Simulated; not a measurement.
# B(NH3)Cl3 (BH₃NCl₃): geometry optimisation

The task: find the minimum of B(NH3)Cl3 (BH₃NCl₃) nearest to the start.

Program: an electronic-structure code. Level of theory: RKS PBE-D4/def2-SVP. These are calculated values, not measurements.

## (1) Starting geometry

8 atoms, charge 0, spin multiplicity 1.

Atoms are counted from 1 here; the program's logs count them from 0.

Bond lengths: B1–N2 1.637 Å, B1–Cl6 1.839 Å, B1–Cl7 1.839 Å, B1–Cl8 1.839 Å, N2–H3 1.032 Å, N2–H4 1.032 Å, N2–H5 1.032 Å. Angles: N2–B1–Cl6 104.5°, N2–B1–Cl7 104.5°, N2–B1–Cl8 104.5°, Cl6–B1–Cl7 113.9°, Cl6–B1–Cl8 113.9°, Cl7–B1–Cl8 113.9°, B1–N2–H3 110.2°, B1–N2–H4 110.2°, B1–N2–H5 110.2°, H3–N2–H4 108.8°, H3–N2–H5 108.8°, H4–N2–H5 108.8°.

Geometry (Å):

```mol
BCl3H3N
  3D, bonds by distance, orders not assigned

  8  7  0  0  0  0  0  0  0  0999 V2000
   -0.0022    0.0026   -0.7789 B   0  0
    0.0024   -0.0029    0.8577 N   0  0
   -0.9654    0.0214    1.2165 H   0  0
    0.5099    0.8222    1.2150 H   0  0
    0.4657   -0.8558    1.2096 H   0  0
    1.7762   -0.0318   -1.2451 Cl  0  0
   -0.8622    1.5633   -1.2324 Cl  0  0
   -0.9244   -1.5191   -1.2425 Cl  0  0
  1  2  8  0
  1  6  8  0
  1  7  8  0
  1  8  8  0
  2  3  8  0
  2  4  8  0
  2  5  8  0
M  END
```

## (2) Relaxation

input.yaml reads:

```yaml
crystal:
  periodic: [false, false, false]
  atoms:
    - { symbol: B, position_ang: [-0.002195, 0.002595, -0.778943] }
    - { symbol: "N", position_ang: [0.002403, -0.00287, 0.85772] }
    - { symbol: H, position_ang: [-0.96537, 0.021435, 1.216538] }
    - { symbol: H, position_ang: [0.50988, 0.822195, 1.21501] }
    - { symbol: H, position_ang: [0.465735, -0.855776, 1.209568] }
    - { symbol: Cl, position_ang: [1.776181, -0.03176, -1.24508] }
    - { symbol: Cl, position_ang: [-0.862214, 1.563331, -1.23235] }
    - { symbol: Cl, position_ang: [-0.924431, -1.51914, -1.242463] }
basis:
  gaussian: { orbitals: def2-SVP }
hamiltonian:
  xc: pbe
  dispersion: d4
output:
  forces: true
relax:
  f_tol: 0.003
  max_steps: 120
```

On the command line:

```sh
> dft run input.yaml --threads 1 --pin off --max-ram 2560MiB --backend cpu --events-out ev --progress --plain --runs-dir out
```

The log of the run:

```text
Warning: RAYON_NUM_THREADS=1 ignored (pool sized by the plan → 1); use --threads N
The last accepted step is kept in <dir> (removed where the run ends without a failure and the disk answers)
Engine: dft, aarch64-unknown-linux-gnu
Functional definition: PBE
  parameter kappa = 0.804
  parameter beta = 0.06672455060314922
  exchange = pbe_x(kappa = kappa, mu = beta*pi^2/3)
  correlation = pbe_c(beta = beta)
1085 factors; their error is unknown
mean field evaluation 1: about -39751.3478 eV, gradient 4.8e1 eV
mean field evaluation 2: about -39743.7045 eV, gradient 7.5e1 eV
mean field evaluation 4: about -39755.8768 eV, gradient 2.8e0 eV
mean field evaluation 8: about -39755.8387 eV, gradient 5.0e-2 eV
mean field -39755.83867235 eV, -1461.0001237336 hartree, gradient 4.3e-5 eV, S^2 0.000000; 0 other end points of the search recorded, 0 dependent functions left out
the calculation of the forces begins
reference -39755.83870042 eV, -1461.0001247652 hartree; 33, 33 occupied and 64, 64 virtual orbitals, 1085 factors
relax step   1: F+E_penalty+E_count = -39756.09168000 eV  Δ(F+E_penalty+E_count) = +0.000e0 eV  max|allowed force component| = 1.799e-2 eV/Å  Δτ_max = 0.0000 Å  (25 SCF iters, accepted)
these checks for a lower state are left out or cut short: starts, cluster_reference, orbital_swaps, neighbouring_geometries, increment
1085 factors; their error is unknown
mean field evaluation 16: about -39755.8962 eV, gradient 1.9e-1 eV
mean field -39755.83870213 eV, -1461.0001248280 hartree, gradient 2.4e-5 eV, S^2 0.000000; 0 other end points of the search recorded, 0 dependent functions left out
the calculation of the forces begins
reference -39755.83873020 eV, -1461.0001258593 hartree; 33, 33 occupied and 64, 64 virtual orbitals, 1085 factors
relax step   2: F+E_penalty+E_count = -39756.09169377 eV  Δ(F+E_penalty+E_count) = -1.376e-5 eV  max|allowed force component| = 5.947e-3 eV/Å  Δτ_max = 0.0007 Å  (21 SCF iters, accepted)
these checks for a lower state are left out or cut short: starts, cluster_reference, orbital_swaps, neighbouring_geometries, increment
1085 factors; their error is unknown
mean field -39755.83871441 eV, -1461.0001252793 hartree, gradient 1.3e-5 eV, S^2 0.000000; 0 other end points of the search recorded, 0 dependent functions left out
the calculation of the forces begins
reference -39755.83874248 eV, -1461.0001263106 hartree; 33, 33 occupied and 64, 64 virtual orbitals, 1085 factors
relax step   3: F+E_penalty+E_count = -39756.09169966 eV  Δ(F+E_penalty+E_count) = -5.895e-6 eV  max|allowed force component| = 9.687e-4 eV/Å  Δτ_max = 0.0007 Å  (20 SCF iters, accepted)
1085 factors; their error is unknown
mean field evaluation 32: about -39755.7152 eV, gradient 8.7e0 eV
mean field -39755.83871441 eV, -1461.0001252793 hartree, gradient 1.3e-5 eV, S^2 0.000000; 1 other end points of the search recorded, 0 dependent functions left out
the calculation of the forces begins
reference -39755.83874248 eV, -1461.0001263106 hartree; 33, 33 occupied and 64, 64 virtual orbitals, 1085 factors
Total energy: -39756.09172773 eV, -1461.0094233472 hartree
Atom 0 at    -0.002195     0.002593    -0.778119 Å, force     0.000093     0.000059     0.000375 eV/Å
Atom 1 at     0.002425    -0.002864     0.858404 Å, force     0.000017    -0.000010     0.000715 eV/Å
Atom 2 at    -0.965696     0.020249     1.216202 Å, force     0.000292    -0.000342    -0.000950 eV/Å
Atom 3 at     0.509019     0.823087     1.214749 Å, force    -0.000476    -0.000113    -0.000969 eV/Å
Atom 4 at     0.466926    -0.855472     1.209276 Å, force     0.000110     0.000444    -0.000961 eV/Å
Atom 5 at     1.776291    -0.032413    -1.245286 Å, force    -0.000014    -0.000179     0.000570 eV/Å
Atom 6 at    -0.861725     1.563752    -1.232551 Å, force     0.000157     0.000088     0.000599 eV/Å
Atom 7 at    -0.925057    -1.518923    -1.242674 Å, force    -0.000179     0.000051     0.000620 eV/Å
Dipole moment:     0.003694    -0.004388     1.313871 e Å
```

Wall time 21 s (1 thread of Arm Neoverse N1, shared host); peak memory 0.13 GiB.

The steps of the relaxation:

```
step  energy from step 1 (eV)  largest force component (eV/Å)
   1                   0.0000                          0.0180
   2                   0.0000                          0.0059
   3                   0.0000                          0.0010
```

Bonds that changed most:

| bond | before (Å) | after (Å) | change (Å) |
| --- | --- | --- | --- |
| B1–Cl8 | 1.839 | 1.839 | +0.000 |
| B1–Cl7 | 1.839 | 1.839 | +0.000 |
| B1–Cl6 | 1.839 | 1.839 | +0.000 |
| B1–N2 | 1.637 | 1.637 | -0.000 |
| N2–H3 | 1.032 | 1.032 | -0.000 |
| N2–H5 | 1.032 | 1.032 | -0.000 |
| N2–H4 | 1.032 | 1.032 | -0.000 |

## (3) Results

| quantity | value |
| --- | --- |
| energy gained | 0.0000 eV |
| root mean square move | 0.001 Å |
| dipole moment | 6.31 D |

**Reading.** Bond lengths: B1–N2 1.637 Å, B1–Cl6 1.839 Å, B1–Cl7 1.839 Å, B1–Cl8 1.839 Å, N2–H3 1.032 Å, N2–H4 1.032 Å, N2–H5 1.032 Å. Angles: N2–B1–Cl6 104.5°, N2–B1–Cl7 104.6°, N2–B1–Cl8 104.6°, Cl6–B1–Cl7 113.9°, Cl6–B1–Cl8 113.9°, Cl7–B1–Cl8 113.9°, B1–N2–H3 110.1°, B1–N2–H4 110.1°, B1–N2–H5 110.1°, H3–N2–H4 108.8°, H3–N2–H5 108.8°, H4–N2–H5 108.8°. No frequencies were computed here.
